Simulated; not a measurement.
# YMgAu: a trial structure relaxed, part 3 of 3

Aim: relax YMgAu from this start, LiBeP type (P4/nmm, No. 129), and see where it ends.

DFT PBE, scalar-relativistic, plane waves, PAW. Earlier steps stand in the parts before.

## Step 4: Full relaxation (candidate A)

The input, input.yaml:

```yaml
crystal:
  lattice:
    - [4.8618303693, 0.0, 0.0]
    - [0.0, 4.8618303693, 0.0]
    - [0.0, 0.0, 6.8237870171]
  atoms:
    - { symbol: "Y", position: [0.0, 0.0, 0.0] }
    - { symbol: "Y", position: [0.5, 0.5, 0.0] }
    - { symbol: Mg, position: [0.5, 0.0, 0.6313816279] }
    - { symbol: Mg, position: [0.0, 0.5, 0.3686183721] }
    - { symbol: Au, position: [0.5, 0.0, 0.2388147887] }
    - { symbol: Au, position: [0.0, 0.5, 0.7611852113] }
basis:
  ecutwfc: 420
kpoints:
  mp_grid: { grid: [8, 8, 6] }
hamiltonian:
  xc: pbe
scf:
  occupations: { method: gaussian, width: 0.1 }
output:
  forces: true
  stress: true
  eigenvalues: true
relax:
  adjacent_minimum: "off"
  f_tol: 0.01
  max_steps: 80
  cell: { stress_tol: 0.05 }
```

Run with:

```
$ dft run input.yaml --threads 1 --pin off --max-ram 2560MiB --backend cpu --events-out ev --progress --plain --runs-dir out
```

Output:

```text
Warning: RAYON_NUM_THREADS=1 ignored (pool sized by the plan → 1); use --threads N
Engine: dft, aarch64-unknown-linux-gnu
Pseudopotentials: kind: paw
Pseudopotential: Y, paw, valence charge 11, recommended cutoff 420 eV (normal), Y.paw
Pseudopotential: Mg, paw, valence charge 10, recommended cutoff 420 eV (normal), Mg.paw
Pseudopotential: Au, paw, valence charge 19, recommended cutoff 420 eV (normal), Au.paw
Functional definition: PBE
  parameter kappa = 0.804
  parameter beta = 0.06672455060314922
  exchange = pbe_x(kappa = kappa, mu = beta*pi^2/3)
  correlation = pbe_c(beta = beta)
Crystal: 6 atoms, lattice volume = 161.297 Å³
Basis set: ecut = 420 eV, 3139 PW (Γ), exchange–correlation on 72×72×96 points (8 copies of the dense FFT grid, shifted against one another)
Bands: 48, of which v1, the nominal top of the filled ones, is band 40 counted from 1 (39 counted from 0)
Symmetry: 16 space group operations
Space group: P4/nmm (ITA 129), of the structure as read, at distance tolerance 5.4e-5 Å
k-points: 60 of 384
Non-local potential: Y, projectors of the file, l = 0: 3, l = 1: 2, l = 2: 2, l = 3: 1
Non-local potential: Mg, projectors of the file, l = 0: 3, l = 1: 2, l = 2: 1
Non-local potential: Au, projectors of the file, l = 0: 3, l = 1: 2, l = 2: 2, l = 3: 1
PAW form: soft (Blöchl's): semilocal exchange-correlation on the pseudo side does not see the compensation charge
PAW one-centre angular grid: Y, 590 points (default); XC on 64 Gauss nodes
PAW one-centre angular grid: Mg, 110 points (default); XC on 64 Gauss nodes
PAW one-centre angular grid: Au, 590 points (default); XC on 64 Gauss nodes
Initial density: superposition of atomic densities (neutral atoms: chi_scale 0, normalization atom), corrected by the library's trained network
Initial wavefunctions: pseudopotential atomic-orbital guess
Functional: x = pbe(κ = 0.804, μ = 0.2195149727645171), c = pbe(β = 0.06672455060314922)
SCF iter   1: F=—  HF=-37845.920455 eV  |F-HF|=—  |Δ(HF+E_count)|=         —  Δρ=2.78e-3  dr2=3.67e-2  ethr=1.77e-3  ⟨swp⟩=5.9  Hψ=9484  notcnv=0
preconditioner: auto → Kerker (q_TF=auto, 2.427 Å⁻¹)  [metal: Δε(μ)=0.003 eV  Ē_g=5.628 eV  σ=0.100 eV  W_gap=0.02  n_scr=36 (ndim 8)  ℏωp=16.5 eV  f_vac=0.002  D(μ)=4.06/eV (n_scr^D=28)]
SCF iter   2: F=—  HF=-37845.919207 eV  |F-HF|=—  |Δ(HF+E_count)|=   1.25e-3  Δρ=1.66e-3  dr2=1.43e-2  ethr=4.58e-5  ⟨swp⟩=2.0  Hψ=4411  notcnv=0
SCF iter   3: F=—  HF=-37845.917088 eV  |F-HF|=—  |Δ(HF+E_count)|=   2.12e-3  Δρ=4.46e-4  dr2=4.96e-4  ethr=1.79e-5  ⟨swp⟩=2.0  Hψ=3718  notcnv=0
SCF iter   4: F=—  HF=-37845.917005 eV  |F-HF|=—  |Δ(HF+E_count)|=   8.30e-5  Δρ=1.82e-4  dr2=8.32e-5  ethr=6.21e-7  ⟨swp⟩=2.0  Hψ=3814  notcnv=0
SCF iter   5: F=—  HF=-37845.916955 eV  |F-HF|=—  |Δ(HF+E_count)|=   4.96e-5  Δρ=5.13e-5  dr2=9.39e-6  ethr=1.04e-7  ⟨swp⟩=2.1  Hψ=3813  notcnv=0
SCF iter   6: F=—  HF=-37845.916954 eV  |F-HF|=—  |Δ(HF+E_count)|=   1.30e-6  Δρ=1.78e-5  dr2=1.28e-6  ethr=1.17e-8  ⟨swp⟩=2.0  Hψ=3633  notcnv=0
SCF iter   7: F=—  HF=-37845.916954 eV  |F-HF|=—  |Δ(HF+E_count)|=   1.40e-7  Δρ=6.81e-6  dr2=1.90e-7  ethr=1.60e-9  ⟨swp⟩=2.0  Hψ=3325  notcnv=0
SCF iter   8: F=-37845.916954 eV  HF=-37845.916954 eV  |F-HF|=5.01e-9  |Δ(HF+E_count)|=   5.89e-9  Δρ=2.39e-6  dr2=1.31e-8  ethr=1.25e-10  ⟨swp⟩=8.7  Hψ=10612  notcnv=0
SCF 1 converged in 8 iterations: F = -37845.916954 eV  dr2 = 1.31e-8
relax step   1: F+E_penalty+E_count = -37845.91695405 eV  Δ(F+E_penalty+E_count) = +0.000e0 eV  max|allowed force component| = 2.788e-2 eV/Å  Δτ_max = 0.0000 Å  P = -0.296 GPa  Ω = 161.297 Å³  (8 SCF iters, dr2 threshold 1.00e-7 eV, accepted)
Crystal: 6 atoms, lattice volume = 159.174 Å³
Basis set: ecut = 420 eV, 3059 PW (Γ), exchange–correlation on 72×72×96 points (8 copies of the dense FFT grid, shifted against one another)
Initial density: handed on by an earlier stage of this run
Initial wavefunctions: those handed on with the density
iter 1 solved again at ethr=3.67e-5 eV; its pass at ethr=3.10e-3 eV (dr2=2.94e-2 eV) is discarded
SCF iter   1: F=—  HF=-37845.924509 eV  |F-HF|=—  |Δ(HF+E_count)|=         —  Δρ=2.30e-3  dr2=2.86e-2  ethr=3.67e-5  ⟨swp⟩=1.5  Hψ=11917  notcnv=0
preconditioner: auto → Kerker (q_TF=auto, 2.433 Å⁻¹)  [metal: Δε(μ)=0.002 eV  Ē_g=5.628 eV  σ=0.100 eV  W_gap=0.01  n_scr=36 (ndim 8)  ℏωp=16.6 eV  f_vac=0.000  D(μ)=3.91/eV (n_scr^D=28)]
SCF iter   2: F=—  HF=-37845.920122 eV  |F-HF|=—  |Δ(HF+E_count)|=   4.39e-3  Δρ=9.35e-4  dr2=5.84e-3  ethr=3.58e-5  ⟨swp⟩=1.9  Hψ=3201  notcnv=0
SCF iter   3: F=—  HF=-37845.919139 eV  |F-HF|=—  |Δ(HF+E_count)|=   9.84e-4  Δρ=2.98e-4  dr2=7.33e-4  ethr=7.30e-6  ⟨swp⟩=2.0  Hψ=3225  notcnv=0
SCF iter   4: F=—  HF=-37845.919016 eV  |F-HF|=—  |Δ(HF+E_count)|=   1.22e-4  Δρ=9.91e-5  dr2=3.96e-5  ethr=9.16e-7  ⟨swp⟩=2.0  Hψ=3698  notcnv=0
SCF iter   5: F=—  HF=-37845.918960 eV  |F-HF|=—  |Δ(HF+E_count)|=   5.64e-5  Δρ=4.02e-5  dr2=5.62e-6  ethr=4.95e-8  ⟨swp⟩=2.0  Hψ=4167  notcnv=0
SCF iter   6: F=-37845.918959 eV  HF=-37845.918959 eV  |F-HF|=1.73e-7  |Δ(HF+E_count)|=   7.29e-7  Δρ=1.12e-5  dr2=4.02e-7  ethr=5.60e-10  ⟨swp⟩=4.2  Hψ=12591  notcnv=0
SCF 2 converged in 6 iterations: F = -37845.918959 eV  dr2 = 4.02e-7
relax step   2: F+E_penalty+E_count = -37845.91895879 eV  Δ(F+E_penalty+E_count) = -2.005e-3 eV  max|allowed force component| = 5.740e-2 eV/Å  Δτ_max = 0.0037 Å  P = +0.334 GPa  Ω = 159.174 Å³  energy of the carried Pulay correction = +1.971e-4 eV  (6 SCF iters, dr2 threshold 4.48e-7 eV, accepted)
Crystal: 6 atoms, lattice volume = 159.623 Å³
iter 1 solved again at ethr=2.56e-6 eV; its pass at ethr=3.10e-3 eV (dr2=2.05e-3 eV) is discarded
SCF iter   1: F=—  HF=-37845.921243 eV  |F-HF|=—  |Δ(HF+E_count)|=         —  Δρ=1.04e-3  dr2=2.40e-3  ethr=2.56e-6  ⟨swp⟩=2.3  Hψ=11870  notcnv=0
preconditioner: auto → Kerker (q_TF=auto, 2.432 Å⁻¹)  [metal: Δε(μ)=0.007 eV  Ē_g=5.675 eV  σ=0.100 eV  W_gap=0.04  n_scr=36 (ndim 8)  ℏωp=16.6 eV  f_vac=0.000  D(μ)=3.86/eV (n_scr^D=28)]
SCF iter   2: F=—  HF=-37845.920690 eV  |F-HF|=—  |Δ(HF+E_count)|=   5.53e-4  Δρ=4.98e-4  dr2=4.79e-4  ethr=2.56e-6  ⟨swp⟩=2.0  Hψ=3599  notcnv=0
SCF iter   3: F=—  HF=-37845.920495 eV  |F-HF|=—  |Δ(HF+E_count)|=   1.95e-4  Δρ=1.08e-4  dr2=2.49e-5  ethr=5.99e-7  ⟨swp⟩=2.0  Hψ=3704  notcnv=0
SCF iter   4: F=—  HF=-37845.920488 eV  |F-HF|=—  |Δ(HF+E_count)|=   6.96e-6  Δρ=3.21e-5  dr2=1.72e-6  ethr=3.12e-8  ⟨swp⟩=2.0  Hψ=4178  notcnv=0
SCF iter   5: F=-37845.920487 eV  HF=-37845.920487 eV  |F-HF|=1.32e-7  |Δ(HF+E_count)|=   2.97e-7  Δρ=7.67e-6  dr2=2.26e-7  ethr=7.20e-10  ⟨swp⟩=5.4  Hψ=10778  notcnv=0
SCF 3 converged in 5 iterations: F = -37845.920487 eV  dr2 = 2.26e-7
relax step   3: F+E_penalty+E_count = -37845.92048729 eV  Δ(F+E_penalty+E_count) = -1.529e-3 eV  max|allowed force component| = 1.732e-2 eV/Å  Δτ_max = 0.0069 Å  P = +0.100 GPa  Ω = 159.623 Å³  energy of the carried Pulay correction = +1.552e-4 eV  (5 SCF iters, dr2 threshold 5.76e-7 eV, accepted)
Crystal: 6 atoms, lattice volume = 159.471 Å³
Basis set: ecut = 420 eV, 3083 PW (Γ), exchange–correlation on 72×72×96 points (8 copies of the dense FFT grid, shifted against one another)
iter 1 solved again at ethr=1.69e-5 eV; its pass at ethr=3.10e-3 eV (dr2=1.35e-2 eV) is discarded
SCF iter   1: F=—  HF=-37845.924584 eV  |F-HF|=—  |Δ(HF+E_count)|=         —  Δρ=1.94e-3  dr2=1.37e-2  ethr=1.69e-5  ⟨swp⟩=1.7  Hψ=12219  notcnv=0
preconditioner: auto → Kerker (q_TF=auto, 2.432 Å⁻¹)  [metal: Δε(μ)=0.013 eV  Ē_g=5.644 eV  σ=0.100 eV  W_gap=0.07  n_scr=36 (ndim 8)  ℏωp=16.6 eV  f_vac=0.000  D(μ)=3.76/eV (n_scr^D=28)]
SCF iter   2: F=—  HF=-37845.922299 eV  |F-HF|=—  |Δ(HF+E_count)|=   2.28e-3  Δρ=1.00e-3  dr2=3.86e-3  ethr=1.69e-5  ⟨swp⟩=1.3  Hψ=2908  notcnv=0
SCF iter   3: F=—  HF=-37845.921454 eV  |F-HF|=—  |Δ(HF+E_count)|=   8.45e-4  Δρ=1.08e-4  dr2=6.74e-5  ethr=4.82e-6  ⟨swp⟩=2.0  Hψ=3835  notcnv=0
SCF iter   4: F=—  HF=-37845.921382 eV  |F-HF|=—  |Δ(HF+E_count)|=   7.19e-5  Δρ=4.60e-5  dr2=1.21e-5  ethr=8.43e-8  ⟨swp⟩=2.0  Hψ=4137  notcnv=0
SCF iter   5: F=—  HF=-37845.921380 eV  |F-HF|=—  |Δ(HF+E_count)|=   1.82e-6  Δρ=3.02e-5  dr2=2.51e-6  ethr=1.52e-8  ⟨swp⟩=2.0  Hψ=3894  notcnv=0
SCF iter   6: F=—  HF=-37845.921380 eV  |F-HF|=—  |Δ(HF+E_count)|=   5.09e-7  Δρ=6.86e-6  dr2=1.39e-7  ethr=3.13e-9  ⟨swp⟩=2.0  Hψ=3841  notcnv=0
SCF iter   7: F=-37845.921380 eV  HF=-37845.921380 eV  |F-HF|=2.76e-9  |Δ(HF+E_count)|=   2.54e-8  Δρ=2.44e-6  dr2=1.42e-8  ethr=1.67e-10  ⟨swp⟩=4.5  Hψ=9520  notcnv=0
SCF 4 converged in 7 iterations: F = -37845.921380 eV  dr2 = 1.42e-8
relax step   4: F+E_penalty+E_count = -37845.92137953 eV  Δ(F+E_penalty+E_count) = -8.922e-4 eV  max|allowed force component| = 1.208e-2 eV/Å  Δτ_max = 0.0133 Å  P = -0.020 GPa  Ω = 159.471 Å³  energy of the carried Pulay correction = +1.693e-4 eV  (7 SCF iters, dr2 threshold 1.34e-7 eV, accepted)
Crystal: 6 atoms, lattice volume = 159.413 Å³
iter 1 solved again at ethr=1.87e-7 eV; its pass at ethr=3.10e-3 eV (dr2=1.50e-4 eV) is discarded
SCF iter   1: F=—  HF=-37845.921544 eV  |F-HF|=—  |Δ(HF+E_count)|=         —  Δρ=1.70e-4  dr2=1.27e-4  ethr=1.87e-7  ⟨swp⟩=2.6  Hψ=12081  notcnv=0
preconditioner: auto → Kerker (q_TF=auto, 2.432 Å⁻¹)  [metal: Δε(μ)=0.011 eV  Ē_g=5.645 eV  σ=0.100 eV  W_gap=0.06  n_scr=36 (ndim 8)  ℏωp=16.6 eV  f_vac=0.000  D(μ)=3.73/eV (n_scr^D=20)]
SCF iter   2: F=—  HF=-37845.921534 eV  |F-HF|=—  |Δ(HF+E_count)|=   9.92e-6  Δρ=9.28e-5  dr2=3.59e-5  ethr=1.59e-7  ⟨swp⟩=1.1  Hψ=2885  notcnv=0
SCF iter   3: F=—  HF=-37845.921459 eV  |F-HF|=—  |Δ(HF+E_count)|=   7.43e-5  Δρ=2.73e-5  dr2=3.65e-6  ethr=4.49e-8  ⟨swp⟩=2.0  Hψ=4046  notcnv=0
SCF iter   4: F=—  HF=-37845.921457 eV  |F-HF|=—  |Δ(HF+E_count)|=   1.96e-6  Δρ=8.59e-6  dr2=2.89e-7  ethr=4.56e-9  ⟨swp⟩=2.0  Hψ=3920  notcnv=0
SCF iter   5: F=—  HF=-37845.921457 eV  |F-HF|=—  |Δ(HF+E_count)|=   4.01e-8  Δρ=2.44e-6  dr2=1.45e-8  ethr=3.61e-10  ⟨swp⟩=2.0  Hψ=3403  notcnv=0
SCF iter   6: F=-37845.921457 eV  HF=-37845.921457 eV  |F-HF|=7.64e-10  |Δ(HF+E_count)|=   2.34e-9  Δρ=7.27e-7  dr2=2.03e-9  ethr=1.14e-11  ⟨swp⟩=4.0  Hψ=9267  notcnv=0
SCF 5 converged in 6 iterations: F = -37845.921457 eV  dr2 = 2.03e-9
relax step   5: F+E_penalty+E_count = -37845.92145734 eV  Δ(F+E_penalty+E_count) = -7.781e-5 eV  max|allowed force component| = 6.584e-3 eV/Å  Δτ_max = 0.0007 Å  P = -0.017 GPa  Ω = 159.413 Å³  energy of the carried Pulay correction = +1.748e-4 eV  (6 SCF iters, dr2 threshold 9.13e-9 eV, accepted)
Initial wavefunctions: pseudopotential atomic-orbital guess (no wavefunctions were taken with the density)
iter 1 solved again at ethr=1.09e-7 eV; its pass at ethr=3.10e-3 eV (dr2=8.72e-5 eV) is discarded
SCF iter   1: F=—  HF=-37845.921292 eV  |F-HF|=—  |Δ(HF+E_count)|=         —  Δρ=6.64e-5  dr2=2.89e-7  ethr=1.09e-7  ⟨swp⟩=3.1  Hψ=16896  notcnv=0
preconditioner: auto → Kerker (q_TF=auto, 2.432 Å⁻¹)  [metal: Δε(μ)=0.011 eV  Ē_g=5.647 eV  σ=0.100 eV  W_gap=0.06  n_scr=36 (ndim 8)  ℏωp=16.6 eV  f_vac=0.000  D(μ)=3.73/eV (n_scr^D=20)]
SCF iter   2: F=—  HF=-37845.921266 eV  |F-HF|=—  |Δ(HF+E_count)|=   2.64e-5  Δρ=3.37e-5  dr2=7.25e-8  ethr=3.62e-10  ⟨swp⟩=2.0  Hψ=5176  notcnv=0
SCF iter   3: F=—  HF=-37845.921279 eV  |F-HF|=—  |Δ(HF+E_count)|=   1.29e-5  Δρ=1.36e-6  dr2=4.93e-10  ethr=9.06e-11  ⟨swp⟩=2.0  Hψ=5284  notcnv=0
SCF iter   4: F=—  HF=-37845.921279 eV  |F-HF|=—  |Δ(HF+E_count)|=   1.46e-8  Δρ=3.72e-7  dr2=1.16e-10  ethr=1.00e-12  ⟨swp⟩=5.6  Hψ=11257  notcnv=0
SCF iter   5: F=-37845.921279 eV  HF=-37845.921279 eV  |F-HF|=2.18e-11  |Δ(HF+E_count)|=  3.06e-10  Δρ=7.11e-8  dr2=1.96e-11  ethr=1.00e-12  ⟨swp⟩=4.0  Hψ=9273  notcnv=0
SCF 6 converged in 5 iterations: F = -37845.921279 eV  dr2 = 1.96e-11
relax step   6: F+E_penalty+E_count = -37845.92127871 eV  Δ(F+E_penalty+E_count) = +1.786e-4 eV  max|allowed force component| = 6.563e-3 eV/Å  Δτ_max = 0.0000 Å  P = -0.017 GPa  Ω = 159.413 Å³  stress off target by 2.68e-2 GPa  SCF on the basis re-selected at this cell (its energy is not comparable with the rows above)  (5 SCF iters)
basis re-selected at this cell: Δ(F+E_penalty+E_count) = +1.786e-4 eV, ΔP = +0.000 GPa vs the last step (what re-selecting the basis moved, of the pressure what is left beyond the Pulay correction that the steps carried, after the strain that the cell walked since its last selection, with what the two solves' SCF thresholds leave and, on support functions, any second-order correction that the steps lacked; it is no measure of the basis error at this ecutwfc). This SCF's stress stands 2.68e-2 GPa from its target on what of the cell is left free (relax.cell.stress_tol is 5.00e-2 GPa) and its largest allowed force component is 6.56e-3 eV/Å (relax.f_tol is 1.00e-2 eV/Å): within both
SCF converged after 5 iterations
Free energy (F): -37845.921279 eV
Harris-Foulkes:  -37845.921279 eV  (|F-HF|=2.18e-11)
Internal energy: -37845.902619 eV  (E = F + TS)
E sigma→0 (E₀):  -37845.911949 eV
Entropy (-TS):   -0.018660 eV (-3.110 meV/atom)
Fermi energy:    9.682034 eV
--- Per-component energies (eV) ---
  E_band       = -1736.304957
  E_kinetic    = 1970.120572
  E_local      = -10170.956747  (includes V_loc(G=0)·N_el)
  E_nonlocal   = 432.809682
  E_hartree    = 3970.777591
  E_xc         = -861.138647
  E_vxc        = -1023.901792  (∫ρ·V_xc dr)
  E_paw        = -25647.489134  (= ΣΔE_a)
  E_vpaw       = -885.934502  (= ΣTr[D̂ρ^β])
  E_aug_tail   = 0.002845  (compensation charges beyond the density's cutoff)
  E_ewald      = -7540.028780
  E_smearing   = -0.018660  (= −TS)
  E_closure    = 0.000000  (closes the sum)
  Σ components = -37845.921279   (vs F -37845.921279, Δ=0.00e0)
--- Forces (eV/Å), atoms counted from 1 ---
  atom   1  Y      0.00000000     0.00000000     0.00000000
  atom   2  Y      0.00000000     0.00000000     0.00000000
  atom   3  Mg     0.00000000     0.00000000    -0.00383747
  atom   4  Mg     0.00000000     0.00000000     0.00383747
  atom   5  Au     0.00000000     0.00000000     0.00656274
  atom   6  Au     0.00000000     0.00000000    -0.00656274
  max |Σ_I F_I| component: 0.00e0 eV/Å
--- Stress (GPa, compression-positive) ---
       -0.011426       0.000000       0.000000
        0.000000      -0.011426       0.000000
        0.000000       0.000000      -0.026819
  P = ⅓ Tr σ = -0.0166 GPa (-0.166 kbar)
--- Band table (eV; the first three rows and the last of 60) ---
  k-point 0: bands = ["-96.5466", "-96.5466", "-66.4955", "-66.4954", "-47.9718", "-47.9715", "-47.9416", "-47.9416", "-47.9415", "-47.9415", "-33.2621", "-33.2607", "-33.2607", "-33.2597", "-33.2597", "-33.2309", "-33.2290", "-33.1751", "-13.5028", "-13.5028", "-13.2925", "-13.1711", "-13.0617", "-13.0617", "3.0524", "4.4092", "4.7047", "4.7253", "4.7934", "4.8820", "4.8820", "4.8987", "4.8987", "4.9935", "5.0972", "5.5480", "6.9703", "8.2625", "9.5811", "9.5811", "9.9134", "10.5177", "10.5177", "11.5429", "12.0048", "12.1263", "12.4180", "12.7146"]
  k-point 1: bands = ["-96.5466", "-96.5466", "-66.4955", "-66.4954", "-47.9718", "-47.9715", "-47.9415", "-47.9415", "-47.9415", "-47.9415", "-33.2622", "-33.2607", "-33.2607", "-33.2597", "-33.2597", "-33.2311", "-33.2287", "-33.1751", "-13.5028", "-13.5028", "-13.2926", "-13.1712", "-13.0617", "-13.0617", "3.1496", "4.4337", "4.6861", "4.7370", "4.8001", "4.8487", "4.8487", "4.9369", "4.9369", "4.9832", "5.0896", "5.2098", "7.1035", "8.4813", "9.3891", "9.3891", "9.9142", "10.8339", "10.8339", "11.0250", "12.1998", "12.2199", "12.6927", "12.6927"]
  k-point 2: bands = ["-96.5466", "-96.5466", "-66.4955", "-66.4954", "-47.9717", "-47.9715", "-47.9415", "-47.9415", "-47.9415", "-47.9415", "-33.2625", "-33.2607", "-33.2607", "-33.2597", "-33.2597", "-33.2313", "-33.2282", "-33.1751", "-13.5028", "-13.5028", "-13.2927", "-13.1712", "-13.0617", "-13.0617", "3.4302", "4.4703", "4.5538", "4.7033", "4.7642", "4.8148", "4.8219", "4.8219", "4.9588", "4.9737", "4.9737", "5.0732", "7.2297", "8.8920", "9.1449", "9.1449", "9.9156", "10.7437", "11.3914", "11.3914", "11.9211", "12.3947", "12.6521", "12.6521"]
  k-point 59: bands = ["-96.5466", "-96.5466", "-66.4954", "-66.4954", "-47.9716", "-47.9716", "-47.9417", "-47.9417", "-47.9416", "-47.9416", "-33.2608", "-33.2608", "-33.2604", "-33.2604", "-33.2312", "-33.2312", "-33.2155", "-33.2155", "-13.5765", "-13.5765", "-13.2223", "-13.2223", "-13.0157", "-13.0157", "4.5808", "4.5808", "4.6306", "4.6306", "4.7307", "4.7307", "4.7921", "4.7921", "5.0096", "5.0096", "5.7479", "5.7479", "8.2477", "8.2477", "8.6228", "8.6228", "8.8755", "8.8755", "10.7396", "10.7396", "10.7861", "10.7861", "12.3518", "12.3518"]
--- Relaxed structure (5 steps of the walk, 5 accepted, 1 SCFs on fresh bases) ---
  F+E_penalty+E_count = -37845.92127871 eV   max|allowed force component| = 6.563e-3 eV/Å   (the final SCF, on the basis selected at the relaxed cell)
  cell:  # Å, volume = 159.4128 Å³
    - [4.804859850128156, -3.4402916465473624e-34, 0.0]
    - [-3.4402916465473624e-34, 4.804859850128156, 0.0]
    - [0.0, 0.0, 6.904970566156996]
  atoms:
    - { symbol: Y, position: [4.86913098598464e-35, 4.085118369597282e-35, -1.6934261924303653e-34] }
    - { symbol: Y, position: [0.49999999999999994, 0.49999999999999994, -8.467130962151826e-34] }
    - { symbol: Mg, position: [0.49999999999999994, -8.665402602176051e-36, 0.6316331841210839] }
    - { symbol: Mg, position: [7.840126163873563e-36, 0.49999999999999994, 0.36836681587891584] }
    - { symbol: Au, position: [0.49999999999999994, -8.665402602176051e-36, 0.24229742499250162] }
    - { symbol: Au, position: [-5.281769205135881e-35, 0.49999999999999994, 0.7577025750074983] }
```

It took 3 min on 1 thread of Arm Neoverse V1, shared host; peak memory 0.63 GiB.

Step by step:

| step | energy from step 1 (eV/cell) | largest force component (eV/Å) | pressure (GPa) | volume (Å³) |
| --- | --- | --- | --- | --- |
| 1 | 0.0000 | 0.0279 | -0.30 | 161.30 |
| 2 | -0.0020 | 0.0574 | 0.33 | 159.17 |
| 3 | -0.0035 | 0.0173 | 0.10 | 159.62 |
| 4 | -0.0044 | 0.0121 | -0.02 | 159.47 |
| 5 | -0.0045 | 0.0066 | -0.02 | 159.41 |
| 6 | -0.0043 | 0.0066 | -0.02 | 159.41 |

Step 1 is the start. Step 6 repeats the geometry before it on a plane-wave basis chosen anew for that cell, so its energy need not be comparable with the rows above.

|  | before | after | change |
| --- | --- | --- | --- |
| a (Å) | 4.862 | 4.805 | -1.2 % |
| b (Å) | 4.862 | 4.805 | -1.2 % |
| c (Å) | 6.824 | 6.905 | +1.2 % |
| volume (Å³/atom) | 26.88 | 26.57 | -1.2 % |
| shortest distance (Å) | 2.679 | 2.688 | +0.4 % |
| space group (0.01 Å) | P4/nmm | P4/nmm | same |

Forces and stress were held to the start's 16 operations: a distortion of lower symmetry was not tested.

## Step 5: Variant: xc revpbe, accuracy medium, ecutwfc left out

The input, input.yaml:

```yaml
crystal:
  lattice:
    - [4.8048598501, 0.0, 0.0]
    - [0.0, 4.8048598501, 0.0]
    - [0.0, 0.0, 6.9049705662]
  atoms:
    - { symbol: "Y", position: [0.0, 0.0, 0.0] }
    - { symbol: "Y", position: [0.5, 0.5, 0.0] }
    - { symbol: Mg, position: [0.5, 0.0, 0.6316331841] }
    - { symbol: Mg, position: [0.0, 0.5, 0.3683668159] }
    - { symbol: Au, position: [0.5, 0.0, 0.242297425] }
    - { symbol: Au, position: [0.0, 0.5, 0.757702575] }
kpoints:
  mp_grid: { grid: [8, 8, 6] }
hamiltonian:
  xc: revpbe
scf:
  occupations: { method: gaussian, width: 0.1 }
output:
  forces: true
  eigenvalues: true
  stress: true
accuracy: medium
```

Run with:

```
$ dft run input.yaml --threads 1 --pin off --max-ram 2560MiB --backend cpu --events-out ev --progress --plain --runs-dir out
```

Output, shortened:

```text
Warning: RAYON_NUM_THREADS=1 ignored (pool sized by the plan → 1); use --threads N
[...]
[... 4 set-up lines as earlier in the session ...]
Functional definition: revPBE
[...]
Crystal: 6 atoms, lattice volume = 159.413 Å³
[...]
  atom   3  Mg     0.00000000     0.00000000     0.01492526
  atom   4  Mg     0.00000000     0.00000000    -0.01492526
  atom   5  Au     0.00000000     0.00000000     0.07482049
  atom   6  Au    -0.00000000     0.00000000    -0.07482049
[...]
--- Stress (GPa, compression-positive) ---
        1.122103       0.000000       0.000000
        0.000000       1.122103       0.000000
        0.000000       0.000000       1.329081
  P = ⅓ Tr σ = 1.1911 GPa (11.911 kbar)
--- Band table (eV; the first three rows and the last of 60) ---
[...]
```

Run time: 30 s. Hardware: 1 thread of Arm Neoverse V1, shared host; peak memory 0.6 GiB.

```tsv
run	ending	energy change	pressure (GPa)	gap (eV)	force (eV/Å)	cycles	time
step 4	converged	-	0.0	0.00	0.01	-	3 min
variant	converged	not comparable	1.2	0.00	0.07	8	30 s
```

A change of functional puts the total energy on another scale; the pressure goes from 0.0 to 1.2 GPa and the largest force goes from 0.01 to 0.07 eV/Å. The accuracy level changed too.

## Step 6: Ranking

What follows sums up all 3 parts.

Formation energies count from the elements, computed with the same settings in runs not shown here.

Rows marked E are candidates relaxed earlier by the same steps.

```
candidate                         start  space group at the end  atoms  volume (Å³/atom)  energy above the lowest (meV/atom)  gap on the mesh (eV)  formation energy (eV/atom)
       E1  KLiTe type (P4/nmm, No. 129)                  P4/nmm      6             26.57                                 0.0                  0.00                      -0.386
        A  LiBeP type (P4/nmm, No. 129)                  P4/nmm      6             26.57                                 0.0                  0.00                      -0.386
```

In words: E1 and A end within 0.1 meV/atom of each other in the same space group, most likely the same structure. Other structures, not tried here, may lie lower. With -0.39 eV/atom the lowest lies under the elements, which doesn't yet make it stable against other compounds of them. The runs treat Au without spin-orbit coupling.
